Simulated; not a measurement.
# Cd3W: the cost of one run

Program: an electronic-structure code. Level of theory: DFT PBE, scalar-relativistic, plane waves, PAW. These are calculated values, not measurements.

### 1 The system as given

Symmetry: Pm-3n, No. 223, cubic system. The conventional cell has a = 5.662 Å, b = 5.662 Å, c = 5.662 Å, α = 90.00°, β = 90.00°, γ = 90.00°. Around Cd (site symmetry -4m2) lie 2 Cd at 2.83 Å and 4 W at 3.17 Å. Around W (site symmetry m-3) lie 12 Cd at 3.17 Å.

Coordinates:

```
CELL_PARAMETERS angstrom
5.66240 0.00000 0.00000
0.00000 5.66240 0.00000
0.00000 0.00000 5.66240
ATOMIC_POSITIONS crystal
Cd 0.00000 0.50000 0.25000
Cd 0.00000 0.50000 0.75000
Cd 0.25000 0.00000 0.50000
Cd 0.75000 0.00000 0.50000
Cd 0.50000 0.75000 0.00000
Cd 0.50000 0.25000 0.00000
W 0.00000 0.00000 0.00000
W 0.50000 0.50000 0.50000
```

This is candidate A: A15 type (Pm-3n, No. 223).

(A quick probe on a coarse mesh, which set the mesh and smearing, is not shown.)

### 3 Rough relaxation on the coarse mesh (candidate A)

input.yaml

```yaml
crystal:
  lattice:
    - [5.6624000649, 0.0, 0.0]
    - [0.0, 5.6624000649, 0.0]
    - [0.0, 0.0, 5.6624000649]
  atoms:
    - { symbol: Cd, position: [0.0, 0.5, 0.25] }
    - { symbol: Cd, position: [0.0, 0.5, 0.75] }
    - { symbol: Cd, position: [0.25, 0.0, 0.5] }
    - { symbol: Cd, position: [0.75, 0.0, 0.5] }
    - { symbol: Cd, position: [0.5, 0.75, 0.0] }
    - { symbol: Cd, position: [0.5, 0.25, 0.0] }
    - { symbol: W, position: [0.0, 0.0, 0.0] }
    - { symbol: W, position: [0.5, 0.5, 0.5] }
basis:
  ecutwfc: 420
kpoints:
  mp_grid: { grid: [4, 4, 4] }
hamiltonian:
  xc: pbe
scf:
  occupations: { method: gaussian, width: 0.1 }
  lower_state_search: "off"
output:
  forces: true
  stress: true
  eigenvalues: true
relax:
  adjacent_minimum: "off"
  f_tol: 0.04
  max_steps: 70
  cell: { stress_tol: 0.4 }
```

Run with:

```bash
$ dft run input.yaml --threads 1 --pin off --max-ram 2560MiB --backend cpu --events-out ev --progress --plain --runs-dir out
```

**Question.** How long does this run take on 1 thread of Arm Neoverse V1, shared host, and how much memory does it need?

About 51 s, with a peak of 0.48 GiB.
